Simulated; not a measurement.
# In3Sb2N: a single-point run

The task is a single-point run on In3Sb2N. The structure is shown as the input types it. The cell is built on a prototype (ordering on zincblende) and needn't be the phase found in nature.

Program: an electronic-structure code. Level of theory: density functional or hybrid calculation with the settings of its input, plane waves (as first typed). These are calculated values, not measurements.

3 further runs of the same task are left out: 2 that didn't finish, 1 set aside as unsound or not needed.

**1. The system as given**

Symmetry: I-4m2, No. 119, tetragonal system. Conventional cell: a = 4.274 Å, b = 4.274 Å, c = 17.937 Å, α = 90.00°, β = 90.00°, γ = 90.00°. N (site symmetry -4m2) is surrounded by 4 In at 2.33 Å. Sb (site symmetry 2mm) is surrounded by 4 In at 2.77 to 2.79 Å. In (site symmetry -4m2) has 4 Sb at 2.77 Å as nearest neighbours.

Coordinates:

```
CELL_PARAMETERS angstrom
-2.13682 2.13682 8.96848
2.13682 -2.13682 8.96848
2.13682 2.13682 -8.96848
ATOMIC_POSITIONS crystal
N 0.00000 0.00000 0.00000
In 0.55239 0.05239 0.50000
Sb 0.65203 0.65203 0.00000
In 0.25000 0.75000 0.50000
Sb 0.34797 0.34797 0.00000
In 0.94761 0.44761 0.50000
```

**2. The run**

File input.yaml:

```yaml
crystal:
  lattice:
    - [-2.1368158547, 2.1368158547, 8.968480245]
    - [2.1368158547, -2.1368158547, 8.968480245]
    - [2.1368158547, 2.1368158547, -8.968480245]
  atoms:
    - { symbol: "N", position: [0.0, 0.0, 0.0] }
    - { symbol: In, position: [0.5523856279, 0.0523856279, 0.5] }
    - { symbol: Sb, position: [0.6520291083, 0.6520291083, 0.0] }
    - { symbol: In, position: [0.25, 0.75, 0.5] }
    - { symbol: Sb, position: [0.3479708917, 0.3479708917, 0.0] }
    - { symbol: In, position: [0.9476143721, 0.4476143721, 0.5] }
kpoints:
  mp_grid: { grid: [6, 6, 6] }
hamiltonian:
  xc: pbesol
scf:
  occupations: { method: cold, width: 1.5 }
  n_extra_bands: 5
output:
  forces: true
  stress: true
  eigenvalues: true
```

Command:

```console
dft run input.yaml --threads 4 --pin off --max-ram 4608MiB --backend cpu --events-out ev --progress --plain --runs-dir out
```

Q: Will this input give a usable result? If not, why, and what should change?

The program finished normally. Convergence says nothing about whether the input makes sense.

Look at the input: scf.occupations.method is cold; scf.occupations.width is 1.5. The width is far wider than usual, so occupations near the Fermi level are blurred and the entropy term grows.

To check: set scf.occupations.method to fermi_dirac and scf.occupations.width to 0.02.

Time and hardware: of two timed runs behind this (inputs of 6 atoms), the shorter took 11 s of wall time and the longer 14 s, on 4 threads (processor not recorded). Of these: PBEsol single point, 14 s. The program was a development build.
